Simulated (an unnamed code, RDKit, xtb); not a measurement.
# C4H9O2P: ranking a sample of isomers, part 2 of 2

A sample of isomers of C4H9O2P is drawn. Aim: find which of them has the lowest free energy at 298.15 K, then its properties. The sample is small against all isomers, and the most stable one of this formula need not be in it.

xtb, the unnamed code and PySCF; isolated molecules. The steps go on from the part before.

## 10. c858c at MP2/def2-TZVPP

File input.yaml:

```yaml
crystal:
  periodic: [false, false, false]
  atoms:
    - {symbol: C, position_ang: [-2.245069, -0.835366, 1.371223]}
    - {symbol: C, position_ang: [-1.051644, -0.246098, 1.212879]}
    - {symbol: C, position_ang: [-0.814435, 1.240680, 1.283564]}
    - {symbol: C, position_ang: [1.210785, -0.841334, -0.573713]}
    - {symbol: O, position_ang: [0.017863, -2.812325, 1.036501]}
    - {symbol: O, position_ang: [1.477894, -0.861710, 2.063412]}
    - {symbol: P, position_ang: [0.371662, -1.363175, 0.949171]}
    - {symbol: H, position_ang: [-2.338106, -1.923809, 1.320096]}
    - {symbol: H, position_ang: [-3.151308, -0.248812, 1.559743]}
    - {symbol: H, position_ang: [-0.049351, 1.478877, 2.040472]}
    - {symbol: H, position_ang: [-0.445512, 1.640349, 0.323057]}
    - {symbol: H, position_ang: [-1.740247, 1.779026, 1.537919]}
    - {symbol: H, position_ang: [0.530332, -0.983530, -1.425985]}
    - {symbol: H, position_ang: [2.094146, -1.482886, -0.708865]}
    - {symbol: H, position_ang: [1.530738, 0.209332, -0.523118]}
    - {symbol: H, position_ang: [1.384619, -1.386298, 2.873298]}
basis:
  gaussian: {orbitals: def2-TZVPP}
correlation: {method: mp2, frozen_orbitals: {H: 0, O: 1, P: 5, C: 1}}
```

The run is started by

```sh
$ dft run input.yaml --threads 4 --pin off --max-ram 7830MiB --events-out events.jsonl --progress --plain --runs-dir runs
```

Output:

```text
Warning: RAYON_NUM_THREADS=4 ignored (pool sized by the plan → 4); use --threads N
Functional definition: HF
  name "HF"
  exchange = exact_x
  correlation = 0
2109 factors; integrals over basis functions are off by at most 1.2e-3 eV
mean field evaluation 1: about -17608.5382 eV, gradient 5.7e1 eV
mean field evaluation 2: about -17609.0276 eV, gradient 5.8e1 eV
mean field evaluation 4: about -17615.8749 eV, gradient 6.9e0 eV
mean field evaluation 8: about -17616.0301 eV, gradient 7.2e-1 eV
mean field -17616.03141835 eV, -647.3772140493 hartree, gradient 3.2e-6 eV, S^2 0.000000; 0 other end points of the search recorded, 0 dependent functions left out
11 core orbitals not correlated: weight in the atoms' cores, before any rotation towards them, 1.000 or more for the frozen orbitals, at most 0.000 for the correlated occupied ones
reference -17616.03141835 eV, -647.3772140493 hartree; 21, 21 occupied and 322, 322 virtual orbitals, 2109 factors
second order -35.59800796 eV of doubles, -0.00000000 eV of singles
Total energy: -17651.62942630 eV, -648.6854167125 hartree
```

Wall time 10 s (4 threads of Arm Neoverse V1, shared host); peak memory 1.3 GiB.

## 11. c309c at CCSD(T)/def2-SVP

File input.yaml:

```yaml
crystal:
  periodic: [false, false, false]
  atoms:
    - {symbol: C, position_ang: [1.712258, -1.245654, -1.303835]}
    - {symbol: C, position_ang: [0.438948, -1.092174, -0.925717]}
    - {symbol: C, position_ang: [-0.148522, -1.597821, 0.358608]}
    - {symbol: C, position_ang: [0.580059, 0.800254, 1.905717]}
    - {symbol: O, position_ang: [-1.570618, -0.846147, 2.651260]}
    - {symbol: O, position_ang: [-1.710990, 0.633055, 0.486537]}
    - {symbol: P, position_ang: [-0.801143, -0.303027, 1.491912]}
    - {symbol: H, position_ang: [2.436761, -1.786051, -0.685008]}
    - {symbol: H, position_ang: [2.075489, -0.843384, -2.253480]}
    - {symbol: H, position_ang: [-0.252677, -0.543072, -1.575168]}
    - {symbol: H, position_ang: [0.574963, -2.196233, 0.936827]}
    - {symbol: H, position_ang: [-1.026298, -2.242608, 0.172851]}
    - {symbol: H, position_ang: [0.185320, 1.625178, 2.516860]}
    - {symbol: H, position_ang: [1.052479, 1.204794, 0.999294]}
    - {symbol: H, position_ang: [1.324947, 0.246029, 2.496007]}
    - {symbol: H, position_ang: [-2.630584, 0.614774, 0.792592]}
basis:
  gaussian:
    orbitals: def2-SVP
correlation:
  method: ccsd_t
  frozen_orbitals: {H: 0, O: 1, P: 5, C: 1}
```

The run is started by

```sh
$ dft run input.yaml --threads 4 --pin off --max-ram 7830MiB --events-out events.jsonl --progress --plain --runs-dir runs
```

Output, shortened:

```text
Warning: RAYON_NUM_THREADS=4 ignored (pool sized by the plan → 4); use --threads N
[... 2 set-up lines as earlier in the session ...]
[...]
1467 factors; integrals over basis functions are off by at most 1.3e-3 eV
[...]
mean field -17602.12463042 eV, -646.8661490192 hartree, gradient 9.7e-7 eV, S^2 0.000000; 0 other end points of the search recorded, 0 dependent functions left out
11 core orbitals not correlated: weight in the atoms' cores, before any rotation towards them, 1.000 or more for the frozen orbitals, at most 0.000 for the correlated occupied ones
reference -17602.12463042 eV, -646.8661490192 hartree; 21, 21 occupied and 115, 115 virtual orbitals, 1467 factors
second order -28.41593173 eV of doubles, -0.00000000 eV of singles
cycle   1  -29.11463323 eV  change   -7.0e-1 eV  update   1.3e-1
[...]
cycle   9  -30.06408132 eV  change    9.3e-6 eV  update   3.8e-5
perturbative correction -0.94195655 eV, -0.0346162648 hartree
Total energy: -17633.13066828 eV, -648.0055998942 hartree
```

It took 34 s on 4 threads of Arm Neoverse V1, shared host; peak memory 1.3 GiB.

## 12. Free energies and the winner

Energies in kcal/mol from c858c; G adds the thermal terms to the CCSD(T)/def2-SVP + MP2/def2-TZVPP - MP2/def2-SVP energy. The columns left of the relaxed level are at the tight-binding geometries.

```tsv
label	SMILES	spin	GFN2-xTB	HF/STO-3G	r2SCAN-D4/def2-SVP	B3LYP/def2-SVP	HF/def2-SVP	MP2/def2-SVP	CCSD(T)/def2-SVP + MP2/def2-TZVPP - MP2/def2-SVP	G	share at equilibrium	T1
c858c	C=C(C)[P@](C)(=O)O	singlet	0.0	0.0	0.0	0.0	0.0	0.0	0.0	0.0	78.8 %	0.013
c309c	C=CC[P@](C)(=O)O	singlet	2.6	1.8	1.7	1.4	1.4	2.3	1.2	0.8	21.2 %	0.013
c281a	C[P@](=O)(O)C1CC1	singlet	-4.1	-4.5	1.9	5.1	5.1	2.0	5.2	6.7	< 0.1 %	0.012
c991c	CC(=O)C[P@H](C)=O	singlet	8.9	-7.1	9.1	8.7	11.2	10.8	18.0	17.7	< 0.1 %	0.015
```

Lowest found: c858c, `C=C(C)[P@](C)(=O)O`, a singlet. Bond lengths: C1–C2 1.340 Å, C2–C3 1.507 Å, C2–P7 1.828 Å, C4–P7 1.815 Å, O5–P7 1.494 Å, O6–P7 1.648 Å, C1–H8 1.094 Å, C1–H9 1.096 Å, C3–H10 1.102 Å, C3–H11 1.104 Å, C3–H12 1.101 Å, C4–H13 1.100 Å, C4–H14 1.100 Å, C4–H15 1.099 Å, O6–H16 0.969 Å. Some angles: C1–C2–C3 124.6°, C1–C2–P7 116.2°, C3–C2–P7 119.1°, C2–P7–C4 107.8°, C2–P7–O5 113.6°, C2–P7–O6 103.8°, C4–P7–O5 115.9°, C4–P7–O6 99.8°, O5–P7–O6 114.5°, C2–C1–H8 120.5°.

```xyz
16

C    -2.2451   -0.8354    1.3712
C    -1.0516   -0.2461    1.2129
C    -0.8144    1.2407    1.2836
C     1.2108   -0.8413   -0.5737
O     0.0179   -2.8123    1.0365
O     1.4779   -0.8617    2.0634
P     0.3717   -1.3632    0.9492
H    -2.3381   -1.9238    1.3201
H    -3.1513   -0.2488    1.5597
H    -0.0494    1.4789    2.0405
H    -0.4455    1.6403    0.3231
H    -1.7402    1.7790    1.5379
H     0.5303   -0.9835   -1.4260
H     2.0941   -1.4829   -0.7089
H     1.5307    0.2093   -0.5231
H     1.3846   -1.3863    2.8733
```

## 13. Summary of results

The summary covers parts 1 to 2.

```
                                 quantity                                                                     value
                   lowest structure found                                               C=C(C)[P@](C)(=O)O, singlet
                            next finalist                       C=CC[P@](C)(=O)O, singlet, 0.8 kcal/mol higher in G
share at equilibrium, among the finalists                                                                    78.8 %
                                   funnel  33 starts, 29 minima at GFN2-xTB, 12 screening runs, 5 relaxed, 4 ranked
```

In words: The lowest structure found is `C=C(C)[P@](C)(=O)O`. Its margin of 0.8 kcal/mol is inside the likely error of CCSD(T)/def2-SVP + MP2/def2-TZVPP - MP2/def2-SVP with harmonic terms (about 1.5 kcal/mol), so the order of the first two is not settled. r2SCAN-D4/def2-SVP, B3LYP/def2-SVP, HF/def2-SVP and MP2/def2-SVP already put its bonding pattern lowest among the structures in one piece; GFN2-xTB favours the singlet C[P@](=O)(O)C1CC1; HF/STO-3G favours the singlet O=[PH]1CCOCC1 (c015b, not a finalist). 3 minima inside the window were never screened. Lowest found is not proven lowest: the search is finite, and each finalist counts with one conformer. Only 9 drawn patterns were tried, so whole families of isomers are missing, and the result ranks this sample alone. The lowest isomer need not be the one that is made and kept in a bottle, which depends on barriers.
